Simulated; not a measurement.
# GeBi7Cl24: the cost of one run

Computed with an electronic-structure code (DFT, PBE, plane-wave PAW, default files, scalar-relativistic, as far as a step names no other, unless a step's input says otherwise).

### 1 Starting point

It takes space group Cm (No. 8, monoclinic). The conventional cell has a = 12.797 Å, b = 17.741 Å, c = 10.019 Å, α = 90.00°, β = 129.69°, γ = 90.00°. Around Ge (site symmetry m) lie 3 Cl at 2.51 to 2.60 Å. Bi (site symmetry m) is surrounded by 3 Cl at 2.51 to 2.60 Å. Around Bi (site symmetry 1) lie 3 Cl at 2.51 to 2.60 Å. Cl (site symmetry 1) has 1 Ge at 2.60 Å as nearest neighbours. Around Cl (site symmetry 1) lie 1 Bi at 2.60 Å. Only part of the 20 independent sites is listed.

Structure file:

```cif
data_structure
_symmetry_space_group_name_H-M 'P 1'
_symmetry_Int_Tables_number 1
_cell_length_a 10.9374
_cell_length_b 10.0188
_cell_length_c 11.7525
_cell_angle_alpha 59.684
_cell_angle_beta 52.256
_cell_angle_gamma 68.061
_cell_volume 875.15
loop_
_atom_site_label
_atom_site_type_symbol
_atom_site_fract_x
_atom_site_fract_y
_atom_site_fract_z
_atom_site_occupancy
Ge1 Ge 0.34881 0.16018 0.40119 1
Bi1 Bi 0.84881 0.66018 0.90119 1
Bi2 Bi 0.15119 0.33982 0.09881 1
Bi3 Bi 0.65119 0.83982 0.59881 1
Bi4 Bi 0.83982 0.15119 0.91018 1
Bi5 Bi 0.33982 0.65119 0.41018 1
Bi6 Bi 0.66018 0.34881 0.58982 1
Bi7 Bi 0.16018 0.84881 0.08982 1
Cl1 Cl 0.62566 0.01471 0.31267 1
Cl2 Cl 0.12566 0.51471 0.81267 1
Cl3 Cl 0.06267 0.29696 0.37566 1
Cl4 Cl 0.56267 0.79696 0.87566 1
Cl5 Cl 0.48529 0.37434 0.45304 1
Cl6 Cl 0.98529 0.87434 0.95304 1
Cl7 Cl 0.20304 0.93733 0.23529 1
Cl8 Cl 0.70304 0.43733 0.73529 1
Cl9 Cl 0.41963 0.22257 0.83037 1
Cl10 Cl 0.91963 0.72257 0.33037 1
Cl11 Cl 0.08037 0.27743 0.66963 1
Cl12 Cl 0.58037 0.77743 0.16963 1
Cl13 Cl 0.27743 0.58037 0.97257 1
Cl14 Cl 0.77743 0.08037 0.47257 1
Cl15 Cl 0.22257 0.91963 0.52743 1
Cl16 Cl 0.72257 0.41963 0.02743 1
Cl17 Cl 0.01471 0.12566 0.04696 1
Cl18 Cl 0.51471 0.62566 0.54696 1
Cl19 Cl 0.29696 0.56267 0.26471 1
Cl20 Cl 0.79696 0.06267 0.76471 1
Cl21 Cl 0.87434 0.48529 0.18733 1
Cl22 Cl 0.37434 0.98529 0.68733 1
Cl23 Cl 0.43733 0.20304 0.12434 1
Cl24 Cl 0.93733 0.70304 0.62434 1
```

Atom 1 of the input is the impurity.

### 2 First run, atoms as given

input.yaml

```yaml
crystal:
  lattice:
    - [0.0, 8.87048265, 6.39857488]
    - [7.70941014, 0.0, 6.39857488]
    - [7.70941014, 8.87048265, 0.0]
  atoms:
    - { symbol: Ge, position: [0.3488108, 0.16017673, 0.4011892] }
    - { symbol: Bi, position: [0.8488108, 0.66017673, 0.9011892] }
    - { symbol: Bi, position: [0.1511892, 0.33982327, 0.0988108] }
    - { symbol: Bi, position: [0.6511892, 0.83982327, 0.5988108] }
    - { symbol: Bi, position: [0.83982327, 0.1511892, 0.91017673] }
    - { symbol: Bi, position: [0.33982327, 0.6511892, 0.41017673] }
    - { symbol: Bi, position: [0.66017673, 0.3488108, 0.58982327] }
    - { symbol: Bi, position: [0.16017673, 0.8488108, 0.08982327] }
    - { symbol: Cl, position: [0.62565927, 0.01470835, 0.3126714] }
    - { symbol: Cl, position: [0.12565927, 0.51470835, 0.8126714] }
    - { symbol: Cl, position: [0.0626714, 0.29696098, 0.37565927] }
    - { symbol: Cl, position: [0.5626714, 0.79696098, 0.87565927] }
    - { symbol: Cl, position: [0.48529165, 0.37434073, 0.45303902] }
    - { symbol: Cl, position: [0.98529165, 0.87434073, 0.95303902] }
    - { symbol: Cl, position: [0.20303902, 0.9373286, 0.23529165] }
    - { symbol: Cl, position: [0.70303902, 0.4373286, 0.73529165] }
    - { symbol: Cl, position: [0.41962654, 0.22257048, 0.83037346] }
    - { symbol: Cl, position: [0.91962654, 0.72257048, 0.33037346] }
    - { symbol: Cl, position: [0.08037346, 0.27742952, 0.66962654] }
    - { symbol: Cl, position: [0.58037346, 0.77742952, 0.16962654] }
    - { symbol: Cl, position: [0.27742952, 0.58037346, 0.97257048] }
    - { symbol: Cl, position: [0.77742952, 0.08037346, 0.47257048] }
    - { symbol: Cl, position: [0.22257048, 0.91962654, 0.52742952] }
    - { symbol: Cl, position: [0.72257048, 0.41962654, 0.02742952] }
    - { symbol: Cl, position: [0.01470835, 0.12565927, 0.04696098] }
    - { symbol: Cl, position: [0.51470835, 0.62565927, 0.54696098] }
    - { symbol: Cl, position: [0.29696098, 0.5626714, 0.26470835] }
    - { symbol: Cl, position: [0.79696098, 0.0626714, 0.76470835] }
    - { symbol: Cl, position: [0.87434073, 0.48529165, 0.1873286] }
    - { symbol: Cl, position: [0.37434073, 0.98529165, 0.6873286] }
    - { symbol: Cl, position: [0.4373286, 0.20303902, 0.12434073] }
    - { symbol: Cl, position: [0.9373286, 0.70303902, 0.62434073] }
total_charge: 1
kpoints:
  mp_grid: { grid: [2, 2, 2] }
scf:
  occupations: { method: fermi_dirac, width: 0.01 }
hamiltonian:
  xc: pbe
  pseudopotentials: { kind: paw }
output:
  forces: true
  stress: true
  populations: true
  efg:
    quadrupole_moments_barn: { Ge: -0.196, Bi: -0.516, Cl: -0.08112 }
    contact_densities: true
  write_density: true
  write_potential: true
  elf: true
  volumetric_format: npy
```

Started as:

```console
$ dft run input.yaml --threads 1 --pin off --max-ram 3072MiB --backend cpu --events-out ev --progress --plain --runs-dir out
```

Q: Estimate wall time and peak memory on 1 thread of Arm Neoverse N1, shared host.

About 5 min, with a peak of 1.6 GiB.
